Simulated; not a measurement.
A first try at a scan of ordered alloys across composition of SnTe-SnSe mixtures, using the program, Python API.

The cells in order, each with its output:

**Cell 1**
```python
from collections import Counter
import warnings

import dft as az
import numpy as np
```

**Cell 2**
```python
def rocksalt(A, B, a):
    return (
        az.Lattice.fcc(a)
        .space_group(225)
        .atom(A, (0, 0, 0))
        .atom(B, (0.5, 0.5, 0.5))
        .primitive()
    )
```

**Cell 3**
```python
A_FIRST, A_LAST = 6.3, 6.02


def ground_state(name, crystal):
    calc = (
        crystal.calculation()
        .basis(40 * az.bohr)
        .functional('pbesol')
        .kpoints(spacing=0.3)
        .occupations('gaussian', width=0.02)
        .band_table()
    )
    calc = calc.relax(force_tolerance=0.01, max_steps=30, cell=True)
    return calc.run()
```

**Cell 4**
```python
def relaxed_twice(name, crystal):
    # the second pass draws mesh and plane waves anew for the relaxed cell
    first = ground_state(name, crystal)
    again = az.Crystal(lattice=az.Lattice.of(first.lattice.cell_ang))
    for site in first.report['lattice']['sites']:
        again = again.atom(site['symbol'], site['position_frac'])
    return ground_state(name, again)


def volume_per_atom(outcome):
    return abs(np.linalg.det(outcome.lattice.cell_ang)) / len(outcome.lattice.sites)
```

**Cell 5**
```python
def counts(outcome):
    return Counter(site.symbol for site in outcome.lattice.sites)
```

**Cell 6**
```python
def gap_ev(outcome):
    # nan where the run reports no band edges: a metal, overlapping bands, or a gap that is small against the smearing
    edges = outcome.report.get('band_edges_ev')
    return edges[1] - edges[0] if edges else float('nan')

warnings.simplefilter('ignore')
```

**Cell 7**
```python
# swap the mixed sites of the conventional cell one by one
phases = {}
for k in range(4 + 1):
    a = A_FIRST + (A_LAST - A_FIRST) * k / 4
    cell = rocksalt('Sn', 'Te', a).conventional().resolved()
    sites = [site.position for site in cell.sites if site.symbol == 'Te']
    for position in sites[:k]:
        cell = cell.substitution('Se', at=position, replaces='Te')
    phases[f'Te{4 - k}Se{k}'] = cell.resolved()
```

**Cell 8**
```python
done = {}
for name, crystal in phases.items():
    done[name] = relaxed_twice(name, crystal)
    print(f'{name}: {done[name].report["energy_sigma0_ev"]:.4f} eV, {len(done[name].lattice.sites)} atoms')
```
Output:
```text
Traceback (most recent call last):
  File "<cell 8>", line 3, in <module>
    done[name] = relaxed_twice(name, crystal)
                 ~~~~~~~~~~~~~^^^^^^^^^^^^^^^
  File "<cell 4>", line 3, in relaxed_twice
    first = ground_state(name, crystal)
  File "<cell 3>", line 7, in ground_state
    .basis(40 * az.bohr)
     ~~~~~^^^^^^^^^^^^^^
  ...
dft.errors.InputError: .basis: cutoff is an energy (a number in eV, or e.g. 30 * az.Ry), got a length: Length(angstrom=21.167088436119997)
```

Find the fault and give the corrected session.

The fault: the cutoff is given as a length, not an energy. Mended:

```diff
--- before
+++ after
@@
         crystal.calculation()
-        .basis(40 * az.bohr)
+        .basis(31 * az.Ry)
         .functional('pbesol')
```

Run as a notebook:

(earlier cells as before)

In [3]:
```python
A_FIRST, A_LAST = 6.3, 6.02


def ground_state(name, crystal):
    calc = (
        crystal.calculation()
        .basis(31 * az.Ry)
        .functional('pbesol')
        .kpoints(spacing=0.3)
        .occupations('gaussian', width=0.02)
        .band_table()
    )
    calc = calc.relax(force_tolerance=0.01, max_steps=30, cell=True)
    return calc.run()
```

In [4]:
```python
def relaxed_twice(name, crystal):
    # the second pass draws mesh and plane waves anew for the relaxed cell
    first = ground_state(name, crystal)
    again = az.Crystal(lattice=az.Lattice.of(first.lattice.cell_ang))
    for site in first.report['lattice']['sites']:
        again = again.atom(site['symbol'], site['position_frac'])
    return ground_state(name, again)


def volume_per_atom(outcome):
    return abs(np.linalg.det(outcome.lattice.cell_ang)) / len(outcome.lattice.sites)
```

In [5]:
```python
def counts(outcome):
    return Counter(site.symbol for site in outcome.lattice.sites)
```

In [6]:
```python
def gap_ev(outcome):
    # nan where the run reports no band edges: a metal, overlapping bands, or a gap that is small against the smearing
    edges = outcome.report.get('band_edges_ev')
    return edges[1] - edges[0] if edges else float('nan')

warnings.simplefilter('ignore')
```

In [7]:
```python
# swap the mixed sites of the conventional cell one by one
phases = {}
for k in range(4 + 1):
    a = A_FIRST + (A_LAST - A_FIRST) * k / 4
    cell = rocksalt('Sn', 'Te', a).conventional().resolved()
    sites = [site.position for site in cell.sites if site.symbol == 'Te']
    for position in sites[:k]:
        cell = cell.substitution('Se', at=position, replaces='Te')
    phases[f'Te{4 - k}Se{k}'] = cell.resolved()
```

In [8]:
```python
done = {}
for name, crystal in phases.items():
    done[name] = relaxed_twice(name, crystal)
    print(f'{name}: {done[name].report["energy_sigma0_ev"]:.4f} eV, {len(done[name].lattice.sites)} atoms')
```
```text
Te4Se0: -51407.3950 eV, 8 atoms
Te3Se1: -49930.2099 eV, 8 atoms
Te2Se2: -48453.1327 eV, 8 atoms
Te1Se3: -46976.1879 eV, 8 atoms
Te0Se4: -45499.3884 eV, 8 atoms
```

In [9]:
```python
# mixing quantities against the straight line between the end members, both on this lattice
x = {name: counts(o)['Se'] / (counts(o)['Te'] + counts(o)['Se']) for name, o in done.items()}
first, last = min(x, key=x.get), max(x, key=x.get)
energy = {name: o.report['energy_sigma0_ev'] / len(o.lattice.sites) for name, o in done.items()}
volume = {name: volume_per_atom(o) for name, o in done.items()}
rows = []
for name in sorted(done, key=x.get):
    line = lambda table: (1 - x[name]) * table[first] + x[name] * table[last]
    rows.append((name, x[name], 1000 * (energy[name] - line(energy)), volume[name], 100 * (volume[name] / line(volume) - 1), gap_ev(done[name])))
print('| cell | x(Se) | E_mix (meV/atom) | V (A^3/atom) | excess V (%) | gap (eV) |')
print('| --- | --- | --- | --- | --- | --- |')
for row in rows:
    print(f'| {row[0]} | {row[1]:.3f} | {row[2]:+.1f} | {row[3]:.3f} | {row[4]:+.2f} | {row[5]:.2f} |')
xs, gaps = np.array([row[1] for row in rows]), np.array([row[5] for row in rows])
bow = xs * (1 - xs)
if np.isfinite(gaps).all():
    print('bowing parameter of these cells', round(float(bow @ ((1 - xs) * gaps[0] + xs * gaps[-1] - gaps) / (bow @ bow)), 2), 'eV')
```
```text
| cell | x(Se) | E_mix (meV/atom) | V (A^3/atom) | excess V (%) | gap (eV) |
| --- | --- | --- | --- | --- | --- |
| Te4Se0 | 0.000 | +0.0 | 30.926 | +0.00 | 0.17 |
| Te3Se1 | 0.250 | +22.9 | 29.813 | +0.24 | nan |
| Te2Se2 | 0.500 | +32.4 | 28.654 | +0.35 | nan |
| Te1Se3 | 0.750 | +25.3 | 27.433 | +0.23 | nan |
| Te0Se4 | 1.000 | +0.0 | 26.184 | +0.00 | 0.75 |
```

Reading the output:
- Absolute energies stand on the zero of these potentials, so only differences at equal settings mean something.
- Semilocal functionals can close the gap of narrow semiconductors, so an overlap this small needn't be real.
- Levels are Kohn-Sham eigenvalues on this mesh, without spin-orbit coupling.
- These are small ordered cells, with both end members on the same lattice, which need not be their own; they aren't random solutions. Differences under about 40 meV an atom lie within the error of mesh and functional.
- The cells are prototypes set up for this calculation and needn't exist.
- Hardware and time: 15 min on 1 thread of Arm Neoverse N1, on a shared host, peak memory 0.69 GiB.
